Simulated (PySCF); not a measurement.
# TbCl₆ (-3): ligand-field states

Aim: compute the ligand-field states of TbCl₆ (-3).

Programs: PySCF 2.14.0, with routines of our own; each step states its level. All values are computed. Atoms count from 0.

## Step 1: The starting structure

7 atoms, charge -3, states of the metal's open shell are computed; geometry from: model geometry, bond lengths from ionic radii.

## Step 2: Ligand-field states: state-averaged CASSCF in water

What the job is given:

```
{"job": {"kind": "lf", "basis": {"metal": "x2c-TZVPall", "ligand": "x2c-SVPall"}, "nevpt": false, "solvent": "water", "roots": {"7": 7, "5": 140, "3": 113, "1": 123}}, "charge": -3, "metal": "Tb", "open_shell": "f8"}
Tb     0.000000     0.000000     0.000000
Cl     0.000000     0.000000     2.633000
Cl     0.000000     0.000000    -2.633000
Cl     2.633000     0.000000     0.000000
Cl    -2.633000     0.000000     0.000000
Cl     0.000000     2.633000     0.000000
Cl    -0.000000    -2.633000     0.000000
```

Method: state-averaged CASSCF of the metal f shell, state-interaction spin-orbit coupling.

Launch:

```sh
$ OMP_NUM_THREADS=1 python lf_run.py task.json out
```

The driver reads the jobs from task.json and runs them one after another.

Output:

```text
basis functions 212, electrons 170, active (8e, 7o)
stage 1: DIIS on the effective Fock matrix, level shift 0.30
cycle   1  E = -14433.4654780113  dE = -1.443e+04  max|g| = 7.134e+00
cycle   2  E = -14329.3576853773  dE =  1.041e+02  max|g| = 1.959e+01
cycle   3  E = -14034.4945168538  dE =  2.949e+02  max|g| = 1.798e+01
cycle   4  E = -14415.7156582120  dE = -3.812e+02  max|g| = 8.395e+00
cycle   5  E = -14435.4695845695  dE = -1.975e+01  max|g| = 6.600e+00
cycle   6  E = -14469.0832906210  dE = -3.361e+01  max|g| = 1.588e+00
cycle   7  E = -14468.5363664631  dE =  5.469e-01  max|g| = 1.801e+00
cycle   8  E = -14469.8695390027  dE = -1.333e+00  max|g| = 5.065e-01
cycle   9  E = -14469.3968370714  dE =  4.727e-01  max|g| = 6.475e-01
cycle  10  E = -14468.8440735073  dE =  5.528e-01  max|g| = 1.009e+00
cycle  11  E = -14468.9339990249  dE = -8.993e-02  max|g| = 1.197e+00
cycle  12  E = -14464.3785591867  dE =  4.555e+00  max|g| = 2.497e+00
cycle  13  E = -14461.0798570695  dE =  3.299e+00  max|g| = 3.171e+00
cycle  14  E = -14456.7061270811  dE =  4.374e+00  max|g| = 4.090e+00
cycle  15  E = -14454.7328741084  dE =  1.973e+00  max|g| = 4.469e+00
stage 2: quasi-Newton rotations from the point of smallest gradient
cycle  17  E = -14470.0937966293  dE = -2.243e-01  max|g| = 2.142e-01
cycle  18  E = -14470.1123043292  dE = -1.851e-02  max|g| = 2.172e-01
cycle  19  E = -14470.1269989253  dE = -1.469e-02  max|g| = 1.690e-02
cycle  20  E = -14470.1273366802  dE = -3.378e-04  max|g| = 8.064e-03
cycle  21  E = -14470.1273777165  dE = -4.104e-05  max|g| = 2.280e-03
cycle  22  E = -14470.1273799967  dE = -2.280e-06  max|g| = 7.926e-04
cycle  23  E = -14470.1273802625  dE = -2.658e-07  max|g| = 3.503e-04
cycle  24  E = -14470.1273802933  dE = -3.082e-08  max|g| = 1.349e-04
cycle  25  E = -14470.1273802984  dE = -5.040e-09  max|g| = 8.419e-05
cycle  26  E = -14470.1273802994  dE = -1.006e-09  max|g| = 1.831e-05
cycle  27  E = -14470.1273802995  dE = -1.273e-10  max|g| = 1.157e-05
cycle  28  E = -14470.1273802995  dE = -2.365e-11  max|g| = 1.829e-06
converged average energy = -14470.1273802995

 mult deg   label        CASSCF/cm-1   NEVPT2/cm-1
   7   1   7A2g                0.0
   7   3   7T2g              200.9
   7   3   7T1g              576.4
   5   1   5D              25395.4
   5   4   5D              25396.2
   5   1   5A1g            28783.6
   5   3   5T1g            28809.9
   5   2   5Eg             28827.1
   5   3   5T2g            28994.3
   5   3   5T1g            29145.8
   5   2   5Eg             29209.2
   5   3   5T2g            29240.4
   5   3   5T2g            30253.1
   5   3   5T1g            30385.3
   5   2   5Eg             30387.0
   5   1   5A1g            30397.5
   5   3   5T1g            34836.6
   5   2   5Eg             34895.4
   5   3   5T2g            35091.2
   5   3   5T1g            35245.8
   5   3   5T2g            39893.7
   5   3   5T1g            39924.6
   5   1   5A1g            39953.5
   5   2   5Eg             39983.1
   5   3   5T2g            39994.7
   5   1   5A2g            40002.1
   5   3   5T1g            40174.4
   5   3   5T2g            40183.3
   5   1   5A2g            40193.5
   5   3   5T2g            45369.2
   5   3   5T1g            45380.2
   5   2   5Eg             45387.6
   5   3   5T1g            45471.9
   5   3   5T2g            45484.4
   5   1   5A2g            45507.9
   3   3   3T1g            46576.0
   3   3   3T1g            47757.6
   3   3   3T2g            47766.2
   3   2   3Eg             47772.9
   3   3   3T2g            47809.6
   3   3   3T1g            47850.4
   3   1   3O              47878.1
   3   3   3O              47879.0
   3   1   3O              47879.5
   3   3   3T2g            47891.2
   3   1   3A2g            47902.5
   3   3   3T2g            48712.6
   3   3   3T1g            48715.6
   3   1   3A1g            48817.6
   3   3   3T1g            48858.5
   3   1   3A2g            48898.4
   3   3   3T2g            48898.5
   3   2   3Eg             48900.3
   3   3   3T1g            48932.5
   3   3   3T1g            49280.3
   3   3   3T2g            49313.0
   3   1   3A2g            49378.9
   3   3   3T2g            49492.9
   3   2   3Eg             49531.0
   3   3   3T1g            49552.9

spin-orbit levels / cm-1
      0.00  x1  7T2g 0.50 7A2g 0.34 7T1g 0.13
     27.14  x3  7T2g 0.48 7A2g 0.31 7T1g 0.17
     59.86  x3  7T2g 0.45 7A2g 0.29 7T1g 0.23
    188.90  x1  7T2g 0.52 7T1g 0.44
    238.52  x3  7T1g 0.56 7T2g 0.39
    255.08  x2  7T1g 0.60 7T2g 0.36
   2048.75  x3  7T2g 0.73 7A2g 0.13 7T1g 0.11
   2169.97  x3  7T1g 0.56 7A2g 0.30 7T2g 0.12
   2214.53  x2  7T2g 0.52 7T1g 0.46
   2244.93  x3  7T1g 0.53 7T2g 0.41
   3380.44  x1  7A2g 0.53 7T1g 0.35 7T2g 0.09
   3399.98  x3  7T2g 0.45 7T1g 0.27 7A2g 0.25
   3417.56  x2  7T2g 0.76 7T1g 0.21
   3611.27  x3  7T1g 0.69 7T2g 0.24 7A2g 0.04
   4438.63  x3  7T2g 0.47 7T1g 0.34 7A2g 0.15
   4480.29  x3  7T1g 0.43 7T2g 0.33 7A2g 0.21
   4536.95  x1  7T1g 0.52 7T2g 0.44
   5155.40  x3  7T1g 0.44 7T2g 0.39 7A2g 0.13
   5302.30  x2  7T1g 0.67 7T2g 0.29
   5669.75  x3  7T1g 0.50 7T2g 0.37 7A2g 0.09
   5889.58  x1  7T1g 0.48 7T2g 0.37 7A2g 0.10
  23144.66  x1  5D 0.66 5D 0.28
  23152.82  x3  5D 0.71 5D 0.24
  23158.66  x2  5D 0.74 5D 0.20
  23187.29  x3  5D 0.84 5D 0.10
  28999.72  x1  5D 0.47 5D 0.47
  29010.97  x3  5D 0.90 5D 0.05
```

It took 96 s on 1 thread of Intel Xeon Platinum 8259CL at 2.50GHz, shared host; peak memory 0.94 GiB.

Warnings kept with the result: spin Hamiltonian not valid, low-lying orbital states.

Key values:

```
             quantity      value
spin-orbit constant ζ  1728 cm⁻¹
```

Powder susceptibility:

```
T (K)  χT (cm³ K/mol)  μ(eff)
    2           1.208    3.11
    5           3.017    4.91
   10           5.759    6.79
   20           8.777    8.38
   30           9.904    8.90
   50          10.682    9.24
   75          11.045    9.40
  100          11.243    9.48
  150          11.457    9.57
  200          11.562    9.62
  250          11.620    9.64
  300          11.657    9.65
```

## Step 3: Ligand-field states: state-averaged CASSCF (axial bond length × 0.9) in water

What the job is given:

```
{"job": {"kind": "lf", "basis": {"metal": "x2c-TZVPall", "ligand": "x2c-SVPall"}, "nevpt": false, "solvent": "water", "roots": {"7": 7, "5": 140, "3": 113, "1": 123}, "reuse": true}, "charge": -3, "metal": "Tb", "open_shell": "f8"}
Tb     0.000000     0.000000     0.000000
Cl     0.000000     0.000000     2.369700
Cl     0.000000     0.000000    -2.369700
Cl     2.633000     0.000000     0.000000
Cl    -2.633000     0.000000     0.000000
Cl     0.000000     2.633000     0.000000
Cl    -0.000000    -2.633000     0.000000
```

Method: state-averaged CASSCF of the metal f shell, state-interaction spin-orbit coupling.

Output:

```text
basis functions 212, electrons 170, active (8e, 7o)
start from the orbitals of the previous structure
stage 1: DIIS on the effective Fock matrix, level shift 0.30
cycle   1  E = -14467.4310263602  dE = -1.447e+04  max|g| = 1.997e+01
cycle   2  E = -14469.9302064473  dE = -2.499e+00  max|g| = 4.771e-01
cycle   3  E = -14469.5187079374  dE =  4.115e-01  max|g| = 7.229e-01
cycle   4  E = -14469.4941447189  dE =  2.456e-02  max|g| = 7.482e-01
cycle   5  E = -14469.9038096828  dE = -4.097e-01  max|g| = 3.152e-01
cycle   6  E = -14469.9771851956  dE = -7.338e-02  max|g| = 2.113e-01
cycle   7  E = -14470.0379749788  dE = -6.079e-02  max|g| = 1.349e-01
cycle   8  E = -14469.8505971215  dE =  1.874e-01  max|g| = 3.732e-01
cycle   9  E = -14469.0203544889  dE =  8.302e-01  max|g| = 1.016e+00
cycle  10  E = -14467.6060175800  dE =  1.414e+00  max|g| = 1.705e+00
cycle  11  E = -14465.3084966856  dE =  2.298e+00  max|g| = 2.289e+00
cycle  12  E = -14462.7655527533  dE =  2.543e+00  max|g| = 2.810e+00
cycle  13  E = -14461.1012636573  dE =  1.664e+00  max|g| = 3.128e+00
cycle  14  E = -14459.6473919136  dE =  1.454e+00  max|g| = 3.466e+00
cycle  15  E = -14458.1995952730  dE =  1.448e+00  max|g| = 3.778e+00
stage 2: quasi-Newton rotations from the point of smallest gradient
cycle  17  E = -14470.0733589425  dE = -3.538e-02  max|g| = 1.206e-01
cycle  18  E = -14470.0777775483  dE = -4.419e-03  max|g| = 4.951e-02
cycle  19  E = -14470.0786000471  dE = -8.225e-04  max|g| = 2.243e-03
cycle  20  E = -14470.0786144801  dE = -1.443e-05  max|g| = 7.507e-04
cycle  21  E = -14470.0786156831  dE = -1.203e-06  max|g| = 1.421e-04
cycle  22  E = -14470.0786157370  dE = -5.387e-08  max|g| = 3.955e-05
cycle  23  E = -14470.0786157399  dE = -2.938e-09  max|g| = 8.142e-06
converged average energy = -14470.0786157399

 mult deg   label        CASSCF/cm-1   NEVPT2/cm-1
   7   1   7B1g                0.0
   7   1   7B2g              191.2
   7   2   7Eg               240.3
   7   2   7Eg               633.8
   7   1   7A2g              951.3
   5   1   5B1g            25327.9
   5   1   5B2g            25329.1
   5   2   5Eg             25422.4
   5   1   5A1g            25448.0
   5   1   5A1g            28699.2
   5   1   5A2g            28709.4
   5   1   5A1g            28734.0
   5   2   5Eg             28751.9
   5   1   5B1g            28795.0
   5   2   5Eg             28964.3
   5   1   5B2g            28964.4
   5   2   5Eg             29140.4
   5   1   5A2g            29187.8
   5   1   5A1g            29234.0
   5   1   5B1g            29246.4
   5   1   5B2g            29267.9
   5   2   5Eg             29296.7
   5   2   5Eg             30185.6
   5   1   5B2g            30268.0
   5   1   5A2g            30319.3
   5   1   5A1g            30326.6
   5   1   5B1g            30400.9
   5   2   5Eg             30422.2
   5   1   5A1g            30453.3
   5   2   5Eg             34736.7
   5   1   5A2g            34792.2
   5   1   5B1g            34831.7
   5   1   5A1g            34837.0
   5   1   5B2g            35025.9
   5   2   5Eg             35105.5
   5   2   5Eg             35267.4
   5   1   5A2g            35290.4
   5   2   5Eg             39791.0
   5   1   5B2g            39814.4
   5   2   5Eg             39846.5
   5   1   5A1g            39849.3
   5   2   5Eg             39888.5
   5   1   5A2g            39898.7
   5   1   5B1g            39912.7
   5   1   5A1g            39923.3
   5   1   5B1g            40033.8
   5   1   5B2g            40037.0
   5   2   5Eg             40108.8
   5   1   5B2g            40167.2
   5   1   5B1g            40176.5
   5   2   5Eg             40183.7
   5   1   5A2g            40238.2
   5   2   5Eg             45267.5
   5   1   5A2g            45282.4
   5   1   5A1g            45288.4
   5   2   5Eg             45320.3
   5   1   5B2g            45330.7
   5   1   5B1g            45351.8
   5   2   5Eg             45374.9
   5   1   5B2g            45458.6

spin-orbit levels / cm-1
      0.00  x2  7Eg 0.33 7B1g 0.30 7B2g 0.24
      6.71  x1  7B1g 0.34 7Eg 0.28 7B2g 0.21
     21.38  x1  7B1g 0.32 7B2g 0.26 7Eg 0.23
    100.58  x2  7B1g 0.31 7Eg 0.26 7Eg 0.19
    131.87  x1  7Eg 0.64 7Eg 0.19 7B1g 0.09
    144.40  x1  7Eg 0.69 7Eg 0.26
    189.24  x1  7Eg 0.38 7Eg 0.25 7B1g 0.24
    339.59  x1  7Eg 0.44 7B2g 0.30 7A2g 0.17
    400.47  x2  7Eg 0.38 7A2g 0.27 7B2g 0.18
    444.01  x1  7Eg 0.37 7A2g 0.34 7Eg 0.13
   2022.24  x2  7Eg 0.48 7B2g 0.26 7B1g 0.17
   2099.42  x1  7Eg 0.43 7Eg 0.22 7B2g 0.21
   2221.67  x2  7Eg 0.41 7B1g 0.26 7A2g 0.13
   2236.33  x1  7Eg 0.52 7Eg 0.45
   2269.60  x1  7Eg 0.55 7Eg 0.31 7B1g 0.06
   2306.21  x1  7A2g 0.35 7B1g 0.27 7Eg 0.26
   2313.10  x1  7B2g 0.31 7A2g 0.29 7Eg 0.24
   2332.02  x2  7Eg 0.35 7Eg 0.26 7A2g 0.23
   3394.80  x1  7B1g 0.38 7Eg 0.30 7Eg 0.23
   3398.67  x1  7Eg 0.30 7Eg 0.28 7B1g 0.24
   3447.03  x1  7B2g 0.47 7A2g 0.20 7B1g 0.14
   3447.72  x2  7B1g 0.26 7Eg 0.25 7Eg 0.19
   3478.96  x1  7Eg 0.64 7Eg 0.27 7A2g 0.05
   3679.62  x1  7Eg 0.80 7Eg 0.14
   3685.63  x2  7A2g 0.30 7Eg 0.23 7Eg 0.21
   4454.75  x1  7Eg 0.41 7Eg 0.26 7B2g 0.17
   4469.38  x1  7Eg 0.47 7B1g 0.26 7Eg 0.18
   4474.21  x2  7Eg 0.29 7B2g 0.19 7Eg 0.18
   4589.50  x1  7Eg 0.39 7Eg 0.24 7B2g 0.21
   4592.08  x2  7A2g 0.32 7Eg 0.24 7Eg 0.16
```

Run time: 65 s. Hardware: 1 thread of Intel Xeon Platinum 8259CL at 2.50GHz, shared host; peak memory 0.93 GiB.

Warnings kept with the result: spin Hamiltonian not valid, low-lying orbital states.

From this job:

```
             quantity      value
spin-orbit constant ζ  1724 cm⁻¹
```

Powder susceptibility:

```
T (K)  χT (cm³ K/mol)  μ(eff)
    2           7.724    7.86
   20           9.579    8.75
  100          11.110    9.43
  300          11.599    9.63
```

## Step 4: Ligand-field states: state-averaged CASSCF (axial bond length × 0.95) in water

The job, as its differences from that of step 3:

```diff
@@ -2,4 +2,4 @@
 Tb     0.000000     0.000000     0.000000
-Cl     0.000000     0.000000     2.369700
-Cl     0.000000     0.000000    -2.369700
+Cl     0.000000     0.000000     2.501300
+Cl     0.000000     0.000000    -2.501300
 Cl     2.633000     0.000000     0.000000
```

With the program's defaults for keys left out, this is: state-averaged CASSCF of the metal f shell, state-interaction spin-orbit coupling.

Output:

```text
basis functions 212, electrons 170, active (8e, 7o)
start from the orbitals of the previous structure
stage 1: DIIS on the effective Fock matrix, level shift 0.30
cycle   1  E = -14469.0754989068  dE = -1.447e+04  max|g| = 1.763e+01
cycle   2  E = -14470.0594036927  dE = -9.839e-01  max|g| = 3.465e-01
cycle   3  E = -14469.3049713776  dE =  7.544e-01  max|g| = 9.338e-01
cycle   4  E = -14468.6257401674  dE =  6.792e-01  max|g| = 1.301e+00
cycle   5  E = -14464.5142414901  dE =  4.111e+00  max|g| = 2.519e+00
cycle   6  E = -14464.2167213192  dE =  2.975e-01  max|g| = 2.384e+00
cycle   7  E = -14465.3006538904  dE = -1.084e+00  max|g| = 2.081e+00
cycle   8  E = -14466.4879790771  dE = -1.187e+00  max|g| = 1.659e+00
cycle   9  E = -14467.2339479186  dE = -7.460e-01  max|g| = 1.585e+00
cycle  10  E = -14467.6737574526  dE = -4.398e-01  max|g| = 1.537e+00
cycle  11  E = -14468.4107437269  dE = -7.370e-01  max|g| = 1.355e+00
cycle  12  E = -14468.6931122066  dE = -2.824e-01  max|g| = 1.243e+00
cycle  13  E = -14469.1907334138  dE = -4.976e-01  max|g| = 9.465e-01
cycle  14  E = -14468.5901307302  dE =  6.006e-01  max|g| = 1.056e+00
cycle  15  E = -14467.8893769641  dE =  7.008e-01  max|g| = 1.199e+00
stage 2: quasi-Newton rotations from the point of smallest gradient
cycle  17  E = -14470.1109166101  dE = -5.151e-02  max|g| = 4.039e-02
cycle  18  E = -14470.1119524233  dE = -1.036e-03  max|g| = 5.976e-03
cycle  19  E = -14470.1119899864  dE = -3.756e-05  max|g| = 6.771e-03
cycle  20  E = -14470.1120090614  dE = -1.908e-05  max|g| = 9.079e-04
cycle  21  E = -14470.1120096611  dE = -5.996e-07  max|g| = 1.686e-04
cycle  22  E = -14470.1120097272  dE = -6.620e-08  max|g| = 3.510e-05
cycle  23  E = -14470.1120097302  dE = -2.938e-09  max|g| = 6.478e-06
converged average energy = -14470.1120097302

 mult deg   label        CASSCF/cm-1   NEVPT2/cm-1
   7   1   7B1g                0.0
   7   1   7B2g              196.0
   7   2   7Eg               217.8
   7   2   7Eg               585.3
   7   1   7A2g              755.4
   5   1   5B1g            25360.7
   5   1   5B2g            25361.3
   5   2   5Eg             25412.9
   5   1   5A1g            25427.8
   5   1   5A1g            28752.0
   5   1   5A2g            28767.9
   5   3   5T1g            28789.7
   5   1   5B1g            28817.5
   5   2   5Eg             28983.2
   5   1   5B2g            28985.2
   5   2   5Eg             29145.5
   5   1   5A2g            29167.0
   5   1   5A1g            29221.8
   5   1   5B1g            29224.8
   5   1   5B2g            29251.3
   5   2   5Eg             29263.8
   5   2   5Eg             30225.3
   5   1   5B2g            30264.4
   5   1   5A2g            30346.1
   5   1   5A1g            30352.5
   5   1   5B1g            30397.2
   5   2   5Eg             30407.1
   5   1   5A1g            30427.2
   5   2   5Eg             34798.6
   5   1   5A2g            34820.9
   5   1   5B1g            34872.2
   5   1   5A1g            34872.3
   5   1   5B2g            35066.5
   5   2   5Eg             35097.9
   5   2   5Eg             35255.4
   5   1   5A2g            35266.5
   5   2   5Eg             39858.2
   5   1   5B2g            39861.3
   5   2   5Eg             39894.1
   5   2   5T1g            39918.1
   5   3   5T2g            39949.9
   5   1   5B1g            39961.5
   5   1   5B1g            40020.1
   5   1   5B2g            40024.1
   5   2   5Eg             40132.0
   5   1   5B2g            40178.4
   5   1   5B1g            40187.7
   5   2   5Eg             40191.3
   5   1   5A2g            40213.0
   5   2   5Eg             45328.2
   5   1   5A2g            45344.1
   5   1   5A1g            45350.4
   5   3   5T1g            45357.6
   5   1   5B1g            45374.2
   5   2   5Eg             45428.7
   5   1   5B2g            45474.3
   5   2   5Eg             45487.7
   5   1   5A2g            45490.7
   5   1   5B1g            45500.3
   3   2   3Eg             46547.0

spin-orbit levels / cm-1
      0.00  x1  7B1g 0.34 7Eg 0.30 7B2g 0.20
     12.18  x2  7Eg 0.30 7B1g 0.30 7B2g 0.23
     19.00  x1  7B1g 0.31 7B2g 0.26 7Eg 0.23
     70.54  x2  7B1g 0.30 7Eg 0.29 7Eg 0.17
    105.21  x1  7Eg 0.45 7B1g 0.26 7A2g 0.14
    160.38  x1  7Eg 0.59 7Eg 0.34
    179.62  x1  7Eg 0.50 7Eg 0.39 7B1g 0.05
    278.43  x1  7Eg 0.41 7B2g 0.27 7A2g 0.17
    314.53  x2  7Eg 0.35 7A2g 0.28 7B2g 0.18
    343.87  x1  7A2g 0.35 7Eg 0.33 7Eg 0.16
   2031.76  x2  7Eg 0.47 7B2g 0.27 7B1g 0.15
   2071.77  x1  7Eg 0.48 7B2g 0.20 7Eg 0.18
   2183.05  x2  7Eg 0.42 7B1g 0.28 7A2g 0.12
   2214.12  x1  7Eg 0.52 7Eg 0.46
   2230.63  x1  7A2g 0.36 7B1g 0.29 7Eg 0.23
   2247.48  x1  7Eg 0.55 7Eg 0.31 7B2g 0.06
   2256.85  x1  7B2g 0.33 7A2g 0.30 7Eg 0.21
   2279.28  x2  7Eg 0.30 7Eg 0.26 7A2g 0.25
   3383.14  x1  7B1g 0.46 7Eg 0.29 7Eg 0.17
   3390.68  x1  7Eg 0.30 7Eg 0.26 7B1g 0.25
   3418.47  x2  7Eg 0.28 7B1g 0.26 7Eg 0.16
   3423.60  x1  7B2g 0.51 7Eg 0.18 7A2g 0.18
   3439.67  x1  7Eg 0.69 7Eg 0.22 7A2g 0.04
   3638.05  x1  7Eg 0.77 7Eg 0.16
   3638.55  x2  7A2g 0.32 7Eg 0.28 7Eg 0.18
   4439.76  x1  7Eg 0.38 7Eg 0.26 7B2g 0.18
   4451.44  x2  7Eg 0.30 7Eg 0.18 7B2g 0.17
   4463.65  x1  7Eg 0.42 7Eg 0.24 7B1g 0.24
   4522.46  x2  7A2g 0.25 7Eg 0.25 7B1g 0.18
   4556.49  x1  7Eg 0.38 7Eg 0.26 7B2g 0.18
```

Wall time 70 s (1 thread of Intel Xeon Platinum 8259CL at 2.50GHz, shared host); peak memory 0.91 GiB.

Warnings kept with the result: spin Hamiltonian not valid, low-lying orbital states.

Key values:

```
             quantity      value
spin-orbit constant ζ  1727 cm⁻¹
```

Powder susceptibility:

| T (K) | χT (cm³ K/mol) | μ(eff) |
| --- | --- | --- |
| 2 | 1.779 | 3.77 |
| 20 | 9.269 | 8.61 |
| 100 | 11.187 | 9.46 |
| 300 | 11.633 | 9.64 |

(Part 1 of 2 ends here.)
